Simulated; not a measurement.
# Au2S: the cost of one run

Method: DFT PBE, scalar-relativistic, plane waves, PAW.

2 further runs of the same task are left out: 1 that didn't finish, 1 set aside as unsound or not needed.

### 1 The structure to begin with

It takes space group R3m (No. 160, trigonal). The conventional cell has a = 3.237 Å, b = 3.237 Å, c = 18.990 Å, α = 90.00°, β = 90.00°, γ = 120.00°. S (site symmetry 3m) is surrounded by 6 Au at 2.48 Å. Au (site symmetry 3m) is surrounded by 3 S at 2.48 Å.

Structure file:

```xyz
3
Lattice="1.6183 0.9343 6.3299 -1.6183 0.9343 6.3299 0.0000 -1.8686 6.3299" Properties=species:S:1:pos:R:3 pbc="T T T"
S     0.0000    0.0000    0.0014
Au    0.0000    0.0000    7.9589
Au    0.0000    0.0000    4.7039
```

Recipe of the guess: species swapped into a database cell of ZrCl2 (R3m, No. 160), with S on the Zr sites and Au on the Cl sites. The dimensions are guesses.

### 2 Probe: one point on a coarse mesh

File input.yaml:

```yaml
crystal:
  lattice:
    - [1.61829159, 0.93432109, 6.32991851]
    - [-1.61829159, 0.93432109, 6.32991851]
    - [0.0, -1.86864217, 6.32991851]
  atoms:
    - { symbol: S, position: [7.211e-05, 7.211e-05, 7.211e-05] }
    - { symbol: Au, position: [0.41911787, 0.41911787, 0.41911787] }
    - { symbol: Au, position: [0.24770901, 0.24770901, 0.24770901] }
basis:
  ecutwfc: 420
kpoints:
  mp_grid: { grid: [6, 6, 6] }
hamiltonian:
  xc: pbe
scf:
  occupations: { method: gaussian, width: 0.1 }
  lower_state_search: "off"
output:
  forces: true
  stress: true
  eigenvalues: true
```

On the command line:

```sh
$ dft run input.yaml --threads 1 --pin off --max-ram 2560MiB --backend cpu --events-out ev --progress --plain --runs-dir out
```

What time and memory should one allow on 1 thread of Intel Xeon at 2.50GHz (Skylake/Cascade Lake), shared host?

About 9 s, with a peak of 0.37 GiB.
